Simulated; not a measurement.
# Ti8Ba8O24: the cost of one run

All numbers are computed with an electronic-structure code (PAW, plane waves).

### 1 Starting point

40 atoms (8 Ti, 8 Ba, 24 O); a = 7.940 Å, b = 7.940 Å, c = 7.940 Å, α = 90.00°, β = 90.00°, γ = 90.00°. All atoms were shaken off their sites by about 0.02 Å along each axis; atoms next to an added one may be pushed further to make room. Defect site 1: (0.250, 0.250, 0.250). Defect site 2: (0.000, 0.000, 0.000).

Steps to follow: (2) PBEsol relaxation at the single k point (¼, ¼, ¼), on 1 × NVIDIA H100 80GB HBM3 with 4 threads of AMD EPYC 7R13; (3) r²SCAN single point at the single k point (¼, ¼, ¼), on 4 threads of AMD EPYC 7R13.

### 2 Relaxing the atoms with PBEsol

Contents of in.yaml:

```yaml
crystal:
  lattice:
    - [7.940420, 0.000000, 0.000000]
    - [0.000000, 7.940420, 0.000000]
    - [0.000000, 0.000000, 7.940420]
  atoms:
    - { symbol: Ti, position: [0.998727, 0.001063, 0.998629] }
    - { symbol: Ti, position: [0.250341, 0.253201, 0.748054] }
    - { symbol: Ti, position: [0.247674, 0.749687, 0.248727] }
    - { symbol: Ti, position: [0.250408, 0.753770, 0.753672] }
    - { symbol: Ti, position: [0.752210, 0.247005, 0.253651] }
    - { symbol: Ti, position: [0.754421, 0.251157, 0.752464] }
    - { symbol: Ti, position: [0.750470, 0.747701, 0.252725] }
    - { symbol: Ti, position: [0.750662, 0.752131, 0.747622] }
    - { symbol: Ba, position: [0.997656, 0.999943, 0.501557] }
    - { symbol: Ba, position: [0.998635, 0.506070, 0.998076] }
    - { symbol: Ba, position: [0.994353, 0.498536, 0.501852] }
    - { symbol: Ba, position: [0.496500, 0.999606, 0.005000] }
    - { symbol: Ba, position: [0.502446, 0.000809, 0.499952] }
    - { symbol: Ba, position: [0.498619, 0.495805, 0.001576] }
    - { symbol: Ba, position: [0.499720, 0.499003, 0.500585] }
    - { symbol: Ba, position: [0.248308, 0.250012, 0.249106] }
    - { symbol: O, position: [0.245994, 0.250975, 0.998372] }
    - { symbol: O, position: [0.252929, 0.249221, 0.502915] }
    - { symbol: O, position: [0.246404, 0.751914, 0.000420] }
    - { symbol: O, position: [0.253511, 0.749023, 0.503880] }
    - { symbol: O, position: [0.754389, 0.248535, 0.003861] }
    - { symbol: O, position: [0.750672, 0.249376, 0.502369] }
    - { symbol: O, position: [0.747386, 0.752015, 0.002712] }
    - { symbol: O, position: [0.751726, 0.753324, 0.497900] }
    - { symbol: O, position: [0.001404, 0.247325, 0.252061] }
    - { symbol: O, position: [0.000019, 0.247699, 0.749582] }
    - { symbol: O, position: [0.998216, 0.752360, 0.245426] }
    - { symbol: O, position: [0.003701, 0.750167, 0.748640] }
    - { symbol: O, position: [0.499863, 0.248678, 0.246712] }
    - { symbol: O, position: [0.506224, 0.251319, 0.751035] }
    - { symbol: O, position: [0.496028, 0.752811, 0.254718] }
    - { symbol: O, position: [0.502161, 0.748049, 0.748829] }
    - { symbol: O, position: [0.255014, 0.995614, 0.247298] }
    - { symbol: O, position: [0.250875, 0.999936, 0.753170] }
    - { symbol: O, position: [0.250364, 0.501277, 0.248093] }
    - { symbol: O, position: [0.249166, 0.503791, 0.749427] }
    - { symbol: O, position: [0.751986, 0.999726, 0.253777] }
    - { symbol: O, position: [0.749156, 0.004031, 0.751868] }
    - { symbol: O, position: [0.745024, 0.501758, 0.245005] }
    - { symbol: O, position: [0.746457, 0.503797, 0.755783] }
  symmetry: { detect: false }
kpoints:
  mp_grid: { grid: [1, 1, 1], shift: [0.25, 0.25, 0.25] }
hamiltonian:
  xc: pbesol
scf:
  occupations: { method: fermi_dirac, width: 0.01 }
relax:
  f_tol: 0.03
  max_steps: 80
  escape_saddle: false
  adjacent_minimum: "off"
output:
  forces: true
  eigenvalues: true
  populations: true
```

Started as:

```sh
$ dft run in.yaml --threads 4 --pin off --max-ram 61750MiB --runs-dir r --events-out ev --progress --plain --backend cuda --devices 0, --max-vram 37GiB
```

Q: Estimate wall time and peak memory on 1 × NVIDIA H100 80GB HBM3 with 4 threads of AMD EPYC 7R13, shared host.

About 28 s, with a peak of 1.3 GiB on the host.
